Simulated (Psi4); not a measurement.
# SnH3O2 (SMILES [OH][SnH][OH]) at U-wB97X-V/def2-SVPD (core potential)

What is the vertical doublet–quartet gap of SnH3O2 at U-wB97X-V/def2-SVPD (core potential)? 

The results are computed with Psi4 1.11.

3 further runs of the same task are left out: 3 that didn't finish.

## Step 1: Starting point

SnH3O2 has 6 atoms, charge 0, and is taken as a doublet. As SMILES, `[OH][SnH][OH]`. The shape is that of a PBE0-D4/def2-TZVP optimisation. This is one conformer, not always the lowest.

Bond lengths: O1–Sn2 1.978 Å, Sn2–O3 1.963 Å, O1–H4 0.960 Å, Sn2–H5 1.748 Å, O3–H6 0.962 Å. Angles: O1–Sn2–O3 99.7°, O1–Sn2–H5 110.6°, O3–Sn2–H5 104.3°, Sn2–O1–H4 115.0°, Sn2–O3–H6 112.0°.

## Step 2: A single-point energy at U-wB97X-V/def2-SVPD (core potential)

Contents of h3o2sn.json:

```json
{
  "schema_name": "qcschema_input",
  "schema_version": 1,
  "molecule": {
    "schema_name": "qcschema_molecule",
    "schema_version": 2,
    "symbols": ["O", "Sn", "O", "H", "H", "H"],
    "geometry": [-2.35894512, -1.29389548, -0.44106208, 0.78801579, 0.57164215, -1.20866883, 2.67188377, -0.07237651, 1.92128455, -3.49977278, -1.48041145, -1.83983735, 0.24301878, 3.8287741, -1.17975602, 2.23497909, -1.67429735, 2.66092336],
    "molecular_charge": 0,
    "molecular_multiplicity": 2,
    "fix_symmetry": "c1"
  },
  "driver": "energy",
  "model": {
    "method": "wb97x-v",
    "basis": "def2-SVPD"
  },
  "keywords": {
    "reference": "uks",
    "puream": true,
    "e_convergence": 1e-09,
    "d_convergence": 1e-08,
    "scf_type": "pk",
    "dft_radial_points": 99,
    "dft_spherical_points": 590,
    "maxiter": 100
  }
}
```

Started as:

```console
psi4 --qcschema h3o2sn.json -n 1 --memory 2200MB
```

stdout:

```text
[...]
    !!!  WARNING: ECP capability is in beta. Please check occupations closely.  !!!
[...]
  Running in c1 symmetry.
[...]
  Nuclear repulsion =  136.297544404421785
[...]
  Multiplicity = 2
[...]
  Nalpha       = 21
  Nbeta        = 20
[...]
    Number of basis functions: 102
[...]
   @UKS iter   1:  -365.97962281717639   -1.56128e+00   9.46698e-03 DIIS/ADIIS
[...]
   @UKS iter  14:  -366.36258768345812   -9.09495e-12   3.97503e-09 DIIS
[...]
   @S^2 Observed:                7.566526908E-01
[...]
    Orbital Energies [Eh]
    ---------------------
    Alpha Occupied:
       1A    -19.227384     2A    -19.222732     3A     -5.233375
       4A     -3.582281     5A     -3.580974     6A     -3.578674
       7A     -1.188918     8A     -1.176915     9A     -1.164750
      10A     -1.163209    11A     -1.162471    12A     -1.087664
      13A     -1.062633    14A     -0.657071    15A     -0.585229
      16A     -0.529618    17A     -0.472101    18A     -0.452600
      19A     -0.430870    20A     -0.424115    21A     -0.317648
    Alpha Virtual:
      22A      0.044820    23A      0.057384    24A      0.068103
      25A      0.102556    26A      0.128716    27A      0.142538
[...]
  @UKS Final Energy:  -366.36258768345812
   => Energetics <=
    Nuclear Repulsion Energy =            136.2975444044217852
    One-Electron Energy =                -856.8056730865919235
    Two-Electron Energy =                 379.2200012483737623
    DFT Exchange-Correlation Energy =     -25.2352952838997986
    Empirical Dispersion Energy =           0.0000000000000000
    VV10 Nonlocal Energy =                  0.1608350342380208
    Total Energy =                       -366.3625876834581163
[...]
 Multipole Moments:
 ------------------------------------------------------------------------------------
     Multipole            Electronic (a.u.)      Nuclear  (a.u.)        Total (a.u.)
 ------------------------------------------------------------------------------------
 L = 1.  Multiply by 2.5417464519 to convert [e a0] to [Debye]
 Dipole X            :          7.0393085           -7.2405098           -0.2012013
 Dipole Y            :         10.1358984          -10.2161759           -0.0802775
 Dipole Z            :        -18.0789479           17.0770848           -1.0018631
 Magnitude           :                                                    1.0250152
[...]
```

The result, in JSON:

```text
{
 "driver": "energy",
 "model": {
  "method": "wb97x-v",
  "basis": "def2-SVPD"
 },
 "success": true,
 "return_result": -366.3625876834581,
 "properties": {
  "calcinfo_nbasis": 102,
  "calcinfo_nmo": 102,
  "calcinfo_nalpha": 21,
  "calcinfo_nbeta": 20,
  "calcinfo_natom": 6,
  "nuclear_repulsion_energy": 136.29754440442179,
  "return_energy": -366.3625876834581,
  "scf_one_electron_energy": -856.8056730865919,
  "scf_two_electron_energy": 379.22000124837376,
  "scf_vv10_energy": 0.16083503423802079,
  "scf_xc_energy": -25.2352952838998,
  "scf_dipole_moment": [-0.2012012655514166, -0.08027753164565432, -1.0018630980892738],
  "scf_total_energy": -366.3625876834581,
  "scf_iterations": 14
 }
}
```

Run time: 2.6 min. Hardware: 1 thread of Intel Xeon Platinum 8259CL at 2.50GHz (Skylake/Cascade Lake), shared host; peak memory 0.98 GiB.

## Step 3: The quartet

Contents of h3o2sn.py:

```python
import psi4

psi4.set_memory(2200000000)
psi4.set_num_threads(1)
psi4.set_output_file('psi4.out', False)

mol = psi4.geometry("""
0 4
O     -2.35894512    -1.29389548    -0.44106208
Sn     0.78801579     0.57164215    -1.20866883
O      2.67188377    -0.07237651     1.92128455
H     -3.49977278    -1.48041145    -1.83983735
H      0.24301878     3.82877410    -1.17975602
H      2.23497909    -1.67429735     2.66092336
units au
symmetry c1
no_reorient
no_com
""")

psi4.set_options({
    'basis': 'def2-SVPD',
    'reference': 'uks',
    'puream': True,
    'e_convergence': 1e-09,
    'd_convergence': 1e-08,
    'scf_type': 'pk',
    'dft_radial_points': 99,
    'dft_spherical_points': 590,
    'maxiter': 100,
})

E, wfn = psi4.energy('WB97X-V', return_wfn=True)
print(f'WB97X-V energy: {E:.10f} Eh')
for k, v in sorted(psi4.core.scalar_variables().items()):
    print(f'{k:45s} {v:18.10f}')
```

Started as:

```console
python h3o2sn.py
```

psi4.out:

```text
[...]
    !!!  WARNING: ECP capability is in beta. Please check occupations closely.  !!!
[...]
  Running in c1 symmetry.
[...]
  Nuclear repulsion =  136.297544404421785
[...]
  Multiplicity = 4
[...]
  Nalpha       = 22
  Nbeta        = 19
[...]
    Number of basis functions: 102
[...]
   @UKS iter   1:  -365.67867539918677   -1.26587e+00   9.37697e-03 DIIS/ADIIS
[...]
   @UKS iter  29:  -366.11456593054100   -4.43379e-11   7.99774e-09 DIIS
[...]
   @S^2 Observed:                3.762232686E+00
[...]
    Orbital Energies [Eh]
    ---------------------
    Alpha Occupied:
       1A    -19.394362     2A    -19.239974     3A     -5.238335
       4A     -3.587267     5A     -3.586368     6A     -3.582995
       7A     -1.271769     8A     -1.189077     9A     -1.172026
      10A     -1.169660    11A     -1.166527    12A     -1.161308
      13A     -1.087176    14A     -0.742420    15A     -0.658487
      16A     -0.633527    17A     -0.603033    18A     -0.524253
      19A     -0.477409    20A     -0.446816    21A     -0.339900
      22A     -0.167978
    Alpha Virtual:
      23A      0.039540    24A      0.057406    25A      0.082213
[...]
  @UKS Final Energy:  -366.11456593054100
   => Energetics <=
    Nuclear Repulsion Energy =            136.2975444044217852
    One-Electron Energy =                -855.0937646941350749
    Two-Electron Energy =                 377.6933394775265924
    DFT Exchange-Correlation Energy =     -25.1716874893107629
    Empirical Dispersion Energy =           0.0000000000000000
    VV10 Nonlocal Energy =                  0.1600023709565566
    Total Energy =                       -366.1145659305410049
[...]
 Multipole Moments:
 ------------------------------------------------------------------------------------
     Multipole            Electronic (a.u.)      Nuclear  (a.u.)        Total (a.u.)
 ------------------------------------------------------------------------------------
 L = 1.  Multiply by 2.5417464519 to convert [e a0] to [Debye]
 Dipole X            :        -19.2607708           18.8180817           -0.4426891
 Dipole Y            :         -3.0305502            2.3200167           -0.7105336
 Dipole Z            :         15.1353828          -15.1076045            0.0277783
 Magnitude           :                                                    0.8376176
[...]
```

The script printed:

```text
WB97X-V energy: -366.1145659305 Eh
CURRENT ENERGY                                   -366.1145659305
CURRENT REFERENCE ENERGY                         -366.1145659305
DD SOLVATION ENERGY                                 0.0000000000
DFT FUNCTIONAL TOTAL ENERGY                      -366.1145659305
DFT TOTAL ENERGY                                 -366.1145659305
DFT VV10 ENERGY                                     0.1600023710
DFT XC ENERGY                                     -25.1716874893
GRID ELECTRONS ALPHA                               22.0000006654
GRID ELECTRONS BETA                                19.0000004808
GRID ELECTRONS TOTAL                               41.0000011462
NUCLEAR REPULSION ENERGY                          136.2975444044
ONE-ELECTRON ENERGY                              -855.0937646941
PCM POLARIZATION ENERGY                             0.0000000000
PE ENERGY                                           0.0000000000
SCF ITERATION ENERGY                             -366.1145659305
SCF ITERATIONS                                     29.0000000000
SCF TOTAL ENERGY                                 -366.1145659305
TWO-ELECTRON ENERGY                               377.6933394775
XC GRID RADIAL POINTS                              99.0000000000
XC GRID SPHERICAL POINTS                          590.0000000000
XC GRID TOTAL POINTS                           337524.0000000000
```

Run time: 5.3 min. Hardware: 1 thread of Intel Xeon Platinum 8259CL at 2.50GHz (Skylake/Cascade Lake), shared host; peak memory 0.98 GiB.

## Step 4: Summary of results

Level: U-wB97X-V/def2-SVPD (core potential).

```
                                        quantity          value
                           doublet: total energy  -366.36259 Eh
                          doublet: dipole moment         2.61 D
     doublet: HOMO energy (highest over α and β)       -8.64 eV
      doublet: LUMO energy (lowest over α and β)       -1.68 eV
                                   doublet: ⟨S²⟩          0.757
                           quartet: total energy  -366.11457 Eh
                          quartet: dipole moment         2.13 D
     quartet: HOMO energy (highest over α and β)       -4.57 eV
                                   quartet: ⟨S²⟩          3.762
vertical energy of the quartet above the doublet       6.749 eV
```

What this shows: At this shape the quartet lies 6.75 eV (156 kcal/mol) above the doublet.
